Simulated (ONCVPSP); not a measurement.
# Pseudopotential generation for selenium: ONCV, PBE

Aim: build the potential from the settings below, then test how well it stands in for the atom: other configurations, scattering, ghost states and the plane-wave cutoff that it needs.

Method: ONCVPSP 4.0.1.1 (patched build), PBE, scalar-relativistic.

**1. The atom and the settings**

The settings as typed:

* element: selenium (Se, Z = 34)
* type: optimised norm-conserving Vanderbilt (ONCV)
* frozen core: [Ne]
* valence charge: 24
* reference configuration: 3s2 3p6 3d10 4s2 4p3 (charge +1)
* partial waves: 3s+4s: rc 0.90 bohr, ncon 4, nbas 8, qcut 11.2 1/bohr, 2 projectors; 3p+4p: rc 0.95 bohr, ncon 4, nbas 8, qcut 12.2 1/bohr, 2 projectors; 3d: rc 0.70 bohr, ncon 5, nbas 10, qcut 24.5 1/bohr, 2 projectors, debl 2.6 Ha
* local potential: polynomial inside 0.55 bohr (lpopt 1, dvloc0 -1 Ha)
* core correction: polynomial model core, fcfact 0.2

The outer shells as boxes (Hund's rule for the drawing; the calculation is spin-unpolarised):

```
[Ne] core
3s [↑↓]
3p [↑↓][↑↓][↑↓]
3d [↑↓][↑↓][↑↓][↑↓][↑↓]
4s [↑↓]
4p [↑ ][↑ ][↑ ]
```

**2. Generating the potential**

File Se.dat:

```
# ATOM AND REFERENCE CONFIGURATION
# atsym  z   nc   nv     iexc    psfile
  Se 34.00    3    5        4      upf
#
#   n    l    f
    1    0    2.00
    2    0    2.00
    2    1    6.00
    3    0    2.00
    3    1    6.00
    3    2   10.00
    4    0    2.00
    4    1    3.00
#
# PSEUDOPOTENTIAL AND OPTIMIZATION
# lmax
    2
#
#   l,   rc,      ep,       ncon, nbas, qcut
    0    0.90    0.00    4    8   11.20
    1    0.95    0.00    4    8   12.20
    2    0.70    0.00    5   10   24.50
#
# LOCAL POTENTIAL
# lloc, lpopt,  rc(5),   dvloc0
    4    1    0.55   -1.00
#
# VANDERBILT-KLEINMAN-BYLANDER PROJECTORs
# l, nproj, debl
    0    2    0.40
    1    2    2.80
    2    2    2.60
#
# MODEL CORE CHARGE
# icmod, fcfact, rcfact
    1    0.20    0.00
#
# LOG DERIVATIVE ANALYSIS
# epsh1, epsh2, depsh
  -10.00    5.00    0.04
#
# OUTPUT GRID
# rlmax, drl
    6.00    0.01
#
# TEST CONFIGURATIONS
# ncnf
    4
# nvcnf
#   n    l    f
    5
    3    0    2.00
    3    1    6.00
    3    2   10.00
    4    0    2.00
    4    1    4.00
#
    5
    3    0    2.00
    3    1    6.00
    3    2   10.00
    4    0    2.00
    4    1    2.00
#
    5
    3    0    2.00
    3    1    6.00
    3    2   10.00
    4    0    2.00
    4    1    1.00
#
    5
    3    0    2.00
    3    1    6.00
    3    2   10.00
    4    0    0.00
    4    1    6.00
#
```

Run with:

```
$ oncvpsp.x < Se.dat > Se.out
```

The output, Se.out (without the consistency checks and plot data):

```text
ONCVPSP  (Optimized Norm-Conservinng Vanderbilt PSeudopotential)
scalar-relativistic version 4.0.1.1, modified

#   n    l    f        energy (Ha)
    1    0    2.00    -4.5994627E+02
    2    0    2.00    -5.9451244E+01
    2    1    6.00    -5.2337514E+01
    3    0    2.00    -8.2324436E+00
    3    1    6.00    -6.0078334E+00
    3    2   10.00    -2.3376016E+00
    4    0    2.00    -9.8705246E-01
    4    1    3.00    -5.6618812E-01

Reference configufation results
  iterations    25
  all-electron total energy (Ha)   -2.42956493D+03

Begin loop to  construct optimized pseudo wave functions
and semi-local pseudopoentials for all angular momenta

Calculating optimized projector #   1

 for l=   0

    Fraction of norm inside rc  0.925502
    Optimizing pswf for qcut=  11.18 a_B^-1,  ecut=  62.52 Ha
    Residual kinetic energy error=  2.76D-04 Ha

    Energy error per electron        Cutoff
         Ha          eV             Ha
         0.01000     0.27211       41.73
         0.00100     0.02721       55.18
         0.00010     0.00272      130.04
         0.00001     0.00027      225.86

Calculating optimized projector #   2

 for l=   0

    Fraction of norm inside rc  0.058629
    Optimizing pswf for qcut=  11.18 a_B^-1,  ecut=  62.52 Ha
    Residual kinetic energy error=  2.29D-04 Ha

    Energy error per electron        Cutoff
         Ha          eV             Ha
         0.01000     0.27211       34.43
         0.00100     0.02721       53.41
         0.00010     0.00272       84.96
         0.00001     0.00027      242.89

Calculating optimized projector #   1

 for l=   1

    Fraction of norm inside rc  0.924312
    Optimizing pswf for qcut=  12.18 a_B^-1,  ecut=  74.17 Ha
    Residual kinetic energy error=  8.01D-05 Ha

    Energy error per electron        Cutoff
         Ha          eV             Ha
         0.01000     0.27211       52.83
         0.00100     0.02721       63.64
         0.00010     0.00272       73.33
         0.00001     0.00027      201.72

Calculating optimized projector #   2

 for l=   1

    Fraction of norm inside rc  0.041290
    Optimizing pswf for qcut=  12.18 a_B^-1,  ecut=  74.17 Ha
    Residual kinetic energy error=  1.69D-05 Ha

    Energy error per electron        Cutoff
         Ha          eV             Ha
         0.01000     0.27211       41.72
         0.00100     0.02721       55.54
         0.00010     0.00272       66.62
         0.00001     0.00027       76.99

   Wellstate for l =  2  n =  4
     eigenvalue =   0.2624
     asymptotic potential =   0.7624
     half-point radius =  2.7458

Calculating optimized projector #   1

 for l=   2

    Fraction of norm inside rc  0.667925
    Optimizing pswf for qcut=  24.52 a_B^-1,  ecut= 300.55 Ha
    Residual kinetic energy error=  1.34D-06 Ha

    Energy error per electron        Cutoff
         Ha          eV             Ha
         0.01000     0.27211      193.62
         0.00100     0.02721      230.27
         0.00010     0.00272      259.07
         0.00001     0.00027      280.55

Calculating optimized projector #   2

 for l=   2

    Fraction of norm inside rc  0.036512
    Optimizing pswf for qcut=  24.52 a_B^-1,  ecut= 300.55 Ha
    Residual kinetic energy error=  2.14D-07 Ha

    Energy error per electron        Cutoff
         Ha          eV             Ha
         0.01000     0.27211      148.73
         0.00100     0.02721      195.99
         0.00010     0.00272      234.44
         0.00001     0.00027      263.57

Construct Vanderbilt / Kleinmman-Bylander projectors

B matrix Hermiticity error, ll=   0
   1   2    1.7683E-03

  Orthonormal projector coefficients  2.8802E+01  5.3708E+00

B matrix Hermiticity error, ll=   1
   1   2    9.9068E-04

  Orthonormal projector coefficients  1.4435E+01  3.0757E+00

B matrix Hermiticity error, ll=   2
   1   2    4.2466E-04

  Orthonormal projector coefficients -3.4564E+01 -7.7360E+00

Model core correction analysis
  based on d2Exc/dn_idn_j

d2excae - all-electron derivatives

   -4.899172D-02   -4.592757D-02   -3.757790D-02   -2.549506D-03
   -1.698938D-03
   -4.599658D-02   -4.477733D-02   -3.691021D-02   -2.394129D-03
   -1.682465D-03
   -3.782528D-02   -3.710720D-02   -3.649649D-02   -2.098634D-03
   -1.434982D-03
   -3.081143D-03   -2.983990D-03   -2.695437D-03   -3.039320D-04
   -1.590162D-04
   -1.945823D-03   -1.959295D-03   -1.722563D-03   -1.814841D-04
   -1.139346D-04

d2excps - pseudofunction derivatives with no core correction

   -5.300095D-02   -4.598004D-02   -4.264833D-02   -3.338869D-03
   -1.910746D-03
   -4.604913D-02   -4.518247D-02   -4.131821D-02   -2.375852D-03
   -1.719360D-03
   -4.289604D-02   -4.151498D-02   -3.986294D-02   -2.530440D-03
   -1.750147D-03
   -3.869613D-03   -2.965552D-03   -3.127103D-03   -4.025778D-04
   -1.731228D-04
   -2.157534D-03   -1.996095D-03   -2.037643D-03   -1.955927D-04
   -1.183416D-04

rms 2nd derivative error    2.188852E-03

Polynomial model core charge

d2excps - pseudofunction derivatives with core correction

   -4.375443D-02   -4.331590D-02   -3.972019D-02   -2.221015D-03
   -1.655705D-03
   -4.338469D-02   -4.412729D-02   -3.979171D-02   -2.042768D-03
   -1.607658D-03
   -3.996717D-02   -3.998852D-02   -3.771683D-02   -2.179952D-03
   -1.604655D-03
   -2.752407D-03   -2.632433D-03   -2.776577D-03   -2.690066D-04
   -1.424783D-04
   -1.902454D-03   -1.884377D-03   -1.892130D-03   -1.649469D-04
   -1.076454D-04

rms 2nd derivative error    1.665129E-03

Pseudoatom total energy -372.718114

Diagnostic tests using Vanderbilt-Kleinman-Bylander pseudopotentials
  1 or more projectors used as specified by nproj input data

   l    rcore       rmatch      e in        delta e   norm test  slope test

   0   0.9027543   0.9301639  -8.2324436   0.0000109   1.0003550   1.0003442
   0   0.9027543   0.9301639  -0.9870525   0.0000440   1.0001170   1.0000967

   1   0.9526895   0.9816152  -6.0078334   0.0000786   1.0002903   1.0003155
   1   0.9526895   0.9816152  -0.5661881   0.0000430   1.0001570   1.0001066

   2   0.7021896   0.7235095  -2.3376016  -0.0000927   1.0002998   1.0003176
   2   0.7021896   0.7235095   0.2623984  -0.0001420   1.0006193   1.0006193

 Testing for bound ghosts
   n   l    E NL Schr. Eq   E Basis Diag.   E Cutoff

   1   0       -8.232433       -8.232427    323.78
   2   0       -0.987008       -0.776767    323.78

   2   1       -6.007755       -6.007743    335.00
   3   1       -0.566145       -0.278337    335.00

   3   2       -2.337694       -2.324417   1123.70

 Testing for highly-localized positive-energy ghosts
       l    <radius>/rc     E Basis Diag.   E Cutoff

Test configuration 0

   n   l     f        eae           eps        diff
   1   0  2.0000 -459.94626711
   2   0  2.0000  -59.45124352
   2   1  6.0000  -52.33751397
   3   0  2.0000   -8.23244357   -8.23243267    1.09D-05
   3   1  6.0000   -6.00783338   -6.00775477    7.86D-05
   3   2 10.0000   -2.33760164   -2.33769436   -9.27D-05
   4   0  2.0000   -0.98705246   -0.98700842    4.40D-05
   4   1  3.0000   -0.56618812   -0.56614513    4.30D-05

    Total energies and differences
      AE_ref= -2.42956493D+03  AE_tst= -2.42956493D+03  dif=  0.00D+00
      PS_ref= -3.72718114D+02  PS_tst= -3.72718114D+02  dif= -2.16D-12
      PSP excitation error=  2.16D-12

Test configuration 1

   n   l     f        eae           eps        diff
   1   0  2.0000 -459.55540933
   2   0  2.0000  -59.06346228
   2   1  6.0000  -51.94933099
   3   0  2.0000   -7.84646070   -7.84651501   -5.43D-05
   3   1  6.0000   -5.62191104   -5.62193488   -2.38D-05
   3   2 10.0000   -1.95230395   -1.95242470   -1.21D-04
   4   0  2.0000   -0.63530042   -0.63527083    2.96D-05
   4   1  4.0000   -0.23929200   -0.23926629    2.57D-05

    Total energies and differences
      AE_ref= -2.42956493D+03  AE_tst= -2.42996348D+03  dif= -3.99D-01
      PS_ref= -3.72718114D+02  PS_tst= -3.73116693D+02  dif= -3.99D-01
      PSP excitation error=  2.93D-05

Test configuration 2

   n   l     f        eae           eps        diff
   1   0  2.0000 -460.40626776
   2   0  2.0000  -59.90500246
   2   1  6.0000  -52.79205652
   3   0  2.0000   -8.68249154   -8.68242234    6.92D-05
   3   1  6.0000   -6.45771085   -6.45745578    2.55D-04
   3   2 10.0000   -2.78616712   -2.78624336   -7.62D-05
   4   0  2.0000   -1.38307407   -1.38301418    5.99D-05
   4   1  2.0000   -0.93578866   -0.93571996    6.87D-05

    Total energies and differences
      AE_ref= -2.42956493D+03  AE_tst= -2.42881713D+03  dif=  7.48D-01
      PS_ref= -3.72718114D+02  PS_tst= -3.71970258D+02  dif=  7.48D-01
      PSP excitation error= -6.25D-05

Test configuration 3

   n   l     f        eae           eps        diff
   1   0  2.0000 -460.92534538
   2   0  2.0000  -60.41417354
   2   1  6.0000  -53.30244946
   3   0  2.0000   -9.18567668   -9.18556027    1.16D-04
   3   1  6.0000   -6.96057891   -6.96005739    5.22D-04
   3   2 10.0000   -3.28692252   -3.28699260   -7.01D-05
   4   0  2.0000   -1.81255605   -1.81247465    8.14D-05
   4   1  1.0000   -1.33821102   -1.33809983    1.11D-04

    Total energies and differences
      AE_ref= -2.42956493D+03  AE_tst= -2.42768273D+03  dif=  1.88D+00
      PS_ref= -3.72718114D+02  PS_tst= -3.70835767D+02  dif=  1.88D+00
      PSP excitation error= -1.51D-04

Test configuration 4

   n   l     f        eae           eps        diff
   1   0  2.0000 -459.67448254
   2   0  2.0000  -59.17923187
   2   1  6.0000  -52.06468695
   3   0  2.0000   -7.96410373   -7.96543213   -1.33D-03
   3   1  6.0000   -5.73894412   -5.73944959   -5.05D-04
   3   2 10.0000   -2.06668231   -2.06760818   -9.26D-04
   4   1  6.0000   -0.28319086   -0.28317113    1.97D-05

    Total energies and differences
      AE_ref= -2.42956493D+03  AE_tst= -2.42915630D+03  dif=  4.09D-01
      PS_ref= -3.72718114D+02  PS_tst= -3.72309395D+02  dif=  4.09D-01
      PSP excitation error= -9.63D-05
```

Run time: 6.8 s. Hardware: 1 thread of Neoverse-N1, shared host.

All-electron and pseudo partial waves u(r) = r·R(r), from the program's wave files:

```
r (bohr)   3d AE   3d PS    3p AE   3p PS
   0.047  0.0390  0.0121  -0.4435  0.0337
   0.095  0.1947  0.0897  -0.7513  0.1327
   0.142  0.4185  0.2600  -0.6241  0.2828
   0.190  0.6580  0.5125  -0.2352  0.4740
   0.237  0.8648  0.7842   0.2182  0.6788
   0.285  1.0307  1.0262   0.6429  0.8856
   0.332  1.1447  1.1890   0.9707  1.0673
   0.380  1.2158  1.2737   1.2048  1.2177
   0.427  1.2475  1.2932   1.3421  1.3216
   0.475  1.2489  1.2741   1.4045  1.3800
   0.522  1.2274  1.2371   1.4072  1.3920
   0.570  1.1887  1.1906   1.3671  1.3636
   0.617  1.1394  1.1393   1.2994  1.3037
   0.665  1.0818  1.0814   1.2126  1.2197
   0.712  1.0212  1.0209   1.1182  1.1243
   0.760  0.9575  0.9573   1.0182  1.0218
   0.807  0.8950  0.8948   0.9210  0.9224
   0.855  0.8322  0.8320   0.8253  0.8255
   0.902  0.7727  0.7724   0.7370  0.7368
   0.950  0.7143  0.7141   0.6531  0.6529
   0.997  0.6601  0.6599   0.5778  0.5777
   1.045  0.6077  0.6076   0.5081  0.5079
   1.092  0.5597  0.5595   0.4465  0.4464
   1.140  0.5138  0.5136   0.3902  0.3901
   1.187  0.4720  0.4719   0.3413  0.3412
   1.235  0.4324  0.4323   0.2970  0.2969
```

Densities times 4π (e/bohr³); a dash where the program caps the true core:

```csv
r (bohr),pseudo valence,true core,model core
0.047,37.15,–,1018
0.142,90.5,–,810
0.237,190.4,414.6,335
0.332,218.2,58.03,58.02
0.427,171,7.292,7.292
0.522,113.6,0.8789,0.8789
0.617,69.77,0.1052,0.1052
0.712,40.38,0.01256,0.01256
0.807,22.82,0.001508,0.001508
0.902,13.13,0.0001811,0.0001811
0.997,7.957,2.205e-05,2.205e-05
1.092,5.18,2.716e-06,2.716e-06
1.187,3.647,3.622e-07,3.622e-07
```

**3. Transferability, from the output's test configurations**

Energies count from the reference configuration 3s2 3p6 3d10 4s2 4p3; the error is all-electron less pseudo.

```tsv
valence configuration	charge	ΔE all-electron (eV)	error AE − PS (meV)
3s2 3p6 3d10 4s2 4p4	0	-10.845	+0.8
3s2 3p6 3d10 4s2 4p2	+2	20.348	-1.7
3s2 3p6 3d10 4s2 4p1	+3	51.217	-4.1
3s2 3p6 3d10 4s0 4p6	0	11.119	-2.6
```

**4. Scattering by logarithmic derivatives**

Taken from the files of the generation run. The phase is arctan(r·R′/R) of the radial function R, unwrapped, with energies in Ha. A pole is an energy at which the radial function vanishes at the test radius. The pseudo phase is shifted by a multiple of π to meet the all-electron one at the reference energy. Levels narrower than the energy grid can be missing from the poles. The last column is the largest difference on the grid between −0.5 and +0.5 Ha.

| channel | radius (bohr) | reference (Ha) | poles AE | poles PS | window around the reference with phases within 0.05 rad (Ha) | largest difference near zero (rad) |
| --- | --- | --- | --- | --- | --- | --- |
| s | 0.91 | -0.99 | -6.55 | -6.55 | the whole range | 0.000 |
| p | 0.96 | -0.57 | -4.66 | -4.66 | the whole range | 0.000 |
| d | 0.71 | -2.34 | 2.46 | 2.46 | the whole range | 0.000 |

Phases (rad) along the scan:

| E (Ha) | s AE | s PS | d AE | d PS |
| --- | --- | --- | --- | --- |
| -9.96 | -0.240 | -0.240 | 0.930 | 0.930 |
| -9.16 | -0.924 | -0.924 | 0.855 | 0.855 |
| -8.36 | -1.270 | -1.270 | 0.755 | 0.755 |
| -7.56 | -1.445 | -1.445 | 0.620 | 0.620 |
| -6.76 | -1.550 | -1.550 | 0.432 | 0.432 |
| -5.96 | -1.622 | -1.622 | 0.174 | 0.174 |
| -5.16 | -1.679 | -1.679 | -0.148 | -0.148 |
| -4.36 | -1.728 | -1.728 | -0.487 | -0.487 |
| -3.56 | -1.773 | -1.773 | -0.778 | -0.778 |
| -2.76 | -1.819 | -1.819 | -0.998 | -0.998 |
| -1.96 | -1.868 | -1.868 | -1.158 | -1.158 |
| -1.16 | -1.923 | -1.923 | -1.276 | -1.276 |
| -0.36 | -1.989 | -1.989 | -1.367 | -1.367 |
| 0.44 | -2.072 | -2.072 | -1.438 | -1.438 |
| 1.24 | -2.181 | -2.182 | -1.496 | -1.496 |
| 2.04 | -2.333 | -2.334 | -1.547 | -1.547 |
| 2.84 | -2.550 | -2.551 | -1.591 | -1.591 |
| 3.64 | -2.853 | -2.857 | -1.632 | -1.632 |
| 4.44 | -3.226 | -3.233 | -1.670 | -1.670 |

**5. Plane-wave cutoff and ghosts**

From the same output: the cutoffs (Ha) at which the residual kinetic energy of the hardest occupied pseudo-wave falls to 1 and 0.1 mHa per electron are 230 Ha and 259 Ha.

The program's own ghost test: no bound ghost flagged; no localised positive-energy state flagged.

Cutoff (Ha) at which the first wave of each channel reaches a given error (Ha per electron):

```
  error      s      p      d
1.0e-02   41.7   52.8  193.6
3.2e-03   49.0   58.4  212.7
1.0e-03   55.2   63.6  230.3
3.2e-04   62.0   68.1  245.0
1.0e-04  130.0   73.3  259.1
3.2e-05  204.7  103.0  270.1
1.0e-05  225.9  201.7  280.5
```

**6. Results**

```
                                                quantity                               value
  cutoffs for 1 and 0.1 mHa per electron, occupied waves                   230 Ha and 259 Ha
                                            bound ghosts                          none found
                                          GHOST(+) flags                  none at low energy
                            largest test error (AE − PS)  -4.1 meV, for 3s2 3p6 3d10 4s2 4p1
largest phase difference near zero energy, channels read                           0.000 rad
 rms error of d²Exc/dn², without and with the model core                   2.19 and 1.67 mHa
```

**Reading.** The worst unpolarised test, 3s2 3p6 3d10 4s2 4p1, is off by 4.1 meV on 51.2 eV; by total energies transferability rates as very good. The potential is very hard: the looser tolerance needs 230 Ha. At the looser tolerance the 3d wave is the slowest; 3p needs 64 Ha. No bound ghost shows below the valence levels. Near zero energy the phases of the channels with partial waves agree within 0.001 rad. All of this concerns the isolated atom, not yet a solid.
